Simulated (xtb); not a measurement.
# GFN0-xTB run of C2H7BFN (SMILES NBCCF)

Aim: the vertical singlet–triplet gap of C2H7BFN at GFN0-xTB, from 2 runs. 

The results are computed with xtb 6.7.1.

18 further runs of the same task are left out: 18 set aside as unsound or not needed.

## (1) Starting point

C2H7BFN: 12 atoms, total charge 0, spin state singlet. SMILES: `NBCCF`. The shape is that of a GFN2-xTB optimisation. This is one conformer, not always the lowest.

Bond lengths: N1–B2 1.380 Å, B2–C3 1.597 Å, C3–C4 1.523 Å, C4–F5 1.377 Å, N1–H6 1.007 Å, N1–H7 1.006 Å, B2–H8 1.170 Å, C3–H9 1.094 Å, C3–H10 1.092 Å, C4–H11 1.097 Å, C4–H12 1.095 Å. Some angles: N1–B2–C3 118.8°, B2–C3–C4 114.7°, C3–C4–F5 110.8°, N1–B2–H8 118.9°, C3–B2–H8 122.3°, B2–N1–H6 123.6°, B2–N1–H7 123.9°, B2–C3–H9 109.3°, B2–C3–H10 111.1°, C4–C3–H9 107.7°.

## (2) Energy and forces at GFN0-xTB

File xcontrol:

```
$chrg 0
$spin 0
$end
```

File in.coord:

```
$coord angs
    -0.5956000     1.5940300     1.3090500  N
    -0.7166100     0.5027800     0.4738300  B
     0.5910700    -0.0622800    -0.2486300  C
     0.4035800    -1.4024300    -0.9475300  C
    -0.4960900    -1.2912100    -1.9834800  F
     0.2774200     2.0621400     1.4902800  H
    -1.3691600     2.0201200     1.7903300  H
    -1.7731300     0.0245200     0.3165200  H
     0.9309000     0.6583600    -0.9977400  H
     1.4137900    -0.1780200     0.4604100  H
     1.3346400    -1.7694700    -1.3959300  H
    -0.0008100    -2.1585400    -0.2671100  H
$end
```

Command:

```console
$ xtb in.coord --gfn 0 --input xcontrol --json --grad --parallel 1 > xtb.out
```

What it wrote:

```text
* xtb version 6.7.1
   ID    Z sym.   atoms
    1    7 N      1
    2    5 B      2
    3    6 C      3, 4
    4    9 F      5
    5    1 H      6-12

           -------------------------------------------------
          |                Calculation Setup                |
           -------------------------------------------------

          program call               : xtb in.coord --gfn 0 --input xcontrol --json --grad --parallel 1
          coordinate file            : in.coord
          omp threads                :                     1

           -------------------------------------------------
          |                 G F N 0 - x T B                 |
           -------------------------------------------------

      * Hamiltonian:
        H0-scaling (s, p, d)           2.000000    2.486800    2.270000
        zeta-weighting                 1.000000
      * Dispersion:
        s8                             2.850000
        a1                             0.800000
        a2                             4.600000
        s9                             0.000000
      * Repulsion:
        kExp                           1.500000
        rExp                           1.000000
      * Coulomb:
        alpha                          0.000000
        third order                    atomic
        anisotropic                    false
      * Polar bond correction:
        rad-shift                      0.053700
        strength                      -0.012900
        en-exp                         3.484700
        en-scale                       0.509700

          ...................................................
          :                      SETUP                      :
          :.................................................:
          :  # basis functions                  34          :
          :  # atomic orbitals                  34          :
          :  # shells                           24          :
          :  # electrons                        30          :
          :  electronic temp.          300.0000000     K    :
          :  accuracy                    1.0000000          :
          :  -> integral cutoff          0.2500000E+02      :
          :  -> integral neglect         0.1000000E-07      :
          ...................................................
  Checking positiv definite overlap ...  done.

         #    Occupation            Energy/Eh            Energy/eV
      -------------------------------------------------------------
         1        2.0000           -0.8144416             -22.1621
       ...           ...                  ...                  ...
         9        2.0000           -0.5101673             -13.8824
        10        2.0000           -0.4993333             -13.5876
        11        2.0000           -0.4754128             -12.9366
        12        2.0000           -0.4554594             -12.3937
        13        2.0000           -0.4546282             -12.3711
        14        2.0000           -0.4327309             -11.7752
        15        2.0000           -0.4307132             -11.7203 (HOMO)
        16                         -0.2179425              -5.9305 (LUMO)
        17                         -0.1755119              -4.7759
        18                         -0.1442960              -3.9265
        19                         -0.1279519              -3.4817
        20                         -0.0992807              -2.7016
       ...                                ...                  ...
        34                          0.4470592              12.1651
      -------------------------------------------------------------
                  HL-Gap            0.2127707 Eh            5.7898 eV
             Fermi-level            0.0000000 Eh            0.0000 eV

 EHT (total)                   0 d,  0 h,  0 min,  0.002 sec
 EHT setup                      ...        0 min,  0.000 sec (  2.523%)
 Coordination number            ...        0 min,  0.000 sec (  1.069%)
 EEQ model density              ...        0 min,  0.000 sec (  1.621%)
 D4 Dispersion                  ...        0 min,  0.000 sec (  4.908%)
 Integral evaluation            ...        0 min,  0.001 sec ( 29.169%)
 Cholesky factorization         ...        0 min,  0.000 sec (  1.285%)
 Zeroth order Hamiltonian       ...        0 min,  0.000 sec ( 10.944%)
 Gradient calculation           ...        0 min,  0.001 sec ( 45.587%)

         :::::::::::::::::::::::::::::::::::::::::::::::::::::
         ::                     SUMMARY                     ::
         :::::::::::::::::::::::::::::::::::::::::::::::::::::
         :: total energy             -16.294477954247 Eh    ::
         :: gradient norm              0.027468230476 Eh/a0 ::
         :: HOMO-LUMO gap              5.789785657239 eV    ::
         ::.................................................::
         :: H0 energy                -16.358933415769 Eh    ::
         :: repulsion energy           0.194399419343 Eh    ::
         :: electrostat energy        -0.093986843561 Eh    ::
         :: -> Gsolv                   0.000000000000 Eh    ::
         ::    -> Gsasa                0.000000000000 Eh    ::
         ::    -> Gshift               0.000000000000 Eh    ::
         :: dispersion energy         -0.002475020320 Eh    ::
         :: short-range corr.         -0.033482093941 Eh    ::
         :: add. restraining           0.000000000000 Eh    ::
         :: total charge               0.000000000000 e     ::
         :::::::::::::::::::::::::::::::::::::::::::::::::::::

           -------------------------------------------------
          |                Property Printout                |
           -------------------------------------------------

    * Orbital Energies and Occupations

         #    Occupation            Energy/Eh            Energy/eV
      -------------------------------------------------------------
         1        2.0000           -0.8144416             -22.1621
       ...           ...                  ...                  ...
         3        2.0000           -0.6191952             -16.8492
         4        2.0000           -0.5908928             -16.0790
         5        2.0000           -0.5692718             -15.4907
         6        2.0000           -0.5574572             -15.1692
         7        2.0000           -0.5438671             -14.7994
         8        2.0000           -0.5317199             -14.4688
         9        2.0000           -0.5101673             -13.8824
        10        2.0000           -0.4993333             -13.5876
        11        2.0000           -0.4754128             -12.9366
        12        2.0000           -0.4554594             -12.3937
        13        2.0000           -0.4546282             -12.3711
        14        2.0000           -0.4327309             -11.7752
        15        2.0000           -0.4307132             -11.7203 (HOMO)
        16                         -0.2179425              -5.9305 (LUMO)
        17                         -0.1755119              -4.7759
        18                         -0.1442960              -3.9265
        19                         -0.1279519              -3.4817
        20                         -0.0992807              -2.7016
        21                         -0.0903856              -2.4595
        22                         -0.0831376              -2.2623
        23                         -0.0764254              -2.0796
        24                         -0.0145411              -0.3957
        25                          0.0344231               0.9367
        26                          0.0579703               1.5775
       ...                                ...                  ...
        34                          0.4470592              12.1651
      -------------------------------------------------------------
                  HL-Gap            0.2127707 Eh            5.7898 eV
             Fermi-level            0.0000000 Eh            0.0000 eV

     #   Z          covCN         q      C6AA      α(0)
     1   7 N        2.561    -1.080    54.968    11.098
     2   5 B        2.677     0.118    33.560     9.481
     3   6 C        3.721    -0.132    25.888     7.352
     4   6 C        3.606     0.056    22.446     6.915
     5   9 F        0.784    -0.231    11.614     3.926
     6   1 H        0.860     0.399     0.481     1.086
     7   1 H        0.860     0.401     0.477     1.082
     8   1 H        0.939     0.128     1.545     1.943
     9   1 H        0.924     0.117     1.638     2.002
    10   1 H        0.924     0.094     1.839     2.121
    11   1 H        0.924     0.061     2.182     2.310
    12   1 H        0.924     0.068     2.107     2.270

 Mol. C6AA /au·bohr⁶  :       1188.442873
 Mol. C8AA /au·bohr⁸  :      27588.788069
 Mol. α(0) /au        :         51.585767

Wiberg/Mayer (AO) data.
largest (>0.10) Wiberg bond orders for each atom

 ---------------------------------------------------------------------------
     #   Z sym  total        # sym  WBO       # sym  WBO       # sym  WBO
 ---------------------------------------------------------------------------
     1   7 N    3.171 --     2 B    1.234     7 H    0.963     6 H    0.963
     2   5 B    3.112 --     1 N    1.234     3 C    0.938     8 H    0.902
     3   6 C    3.914 --     4 C    1.017    10 H    0.968     9 H    0.965
                             2 B    0.938
     4   6 C    3.863 --     3 C    1.017    11 H    0.976    12 H    0.975
                             5 F    0.889
     5   9 F    0.982 --     4 C    0.889
     6   1 H    0.973 --     1 N    0.963
     7   1 H    0.975 --     1 N    0.963
     8   1 H    0.909 --     2 B    0.902
     9   1 H    0.990 --     3 C    0.965
    10   1 H    0.984 --     3 C    0.968
    11   1 H    1.007 --     4 C    0.976
    12   1 H    1.007 --     4 C    0.975
 ---------------------------------------------------------------------------

Topologies differ in total number of bonds
Writing topology from bond orders to xtbtopo.mol

 dipole moment from electron density (au)
     X       Y       Z
   0.7004   0.5612   1.0959  total (Debye):    3.601

           -------------------------------------------------
          | TOTAL ENERGY              -16.294477954247 Eh   |
          | GRADIENT NORM               0.027468230476 Eh/α |
          | HOMO-LUMO GAP               5.789785657239 eV   |
           -------------------------------------------------

------------------------------------------------------------------------
------------------------------------------------------------------------
 total:
 * wall-time:     0 d,  0 h,  0 min,  0.009 sec
 *  cpu-time:     0 d,  0 h,  0 min,  0.009 sec
 * ratio c/w:     1.000 speedup
 SCF:
 * wall-time:     0 d,  0 h,  0 min,  0.002 sec
 *  cpu-time:     0 d,  0 h,  0 min,  0.002 sec
 * ratio c/w:     1.000 speedup
```

Standard error:

```text
normal termination of xtb
```

It took 0.025 s on 1 thread of Intel Xeon Platinum 8488C (Sapphire Rapids), shared host.

[end of part 1 of 2]
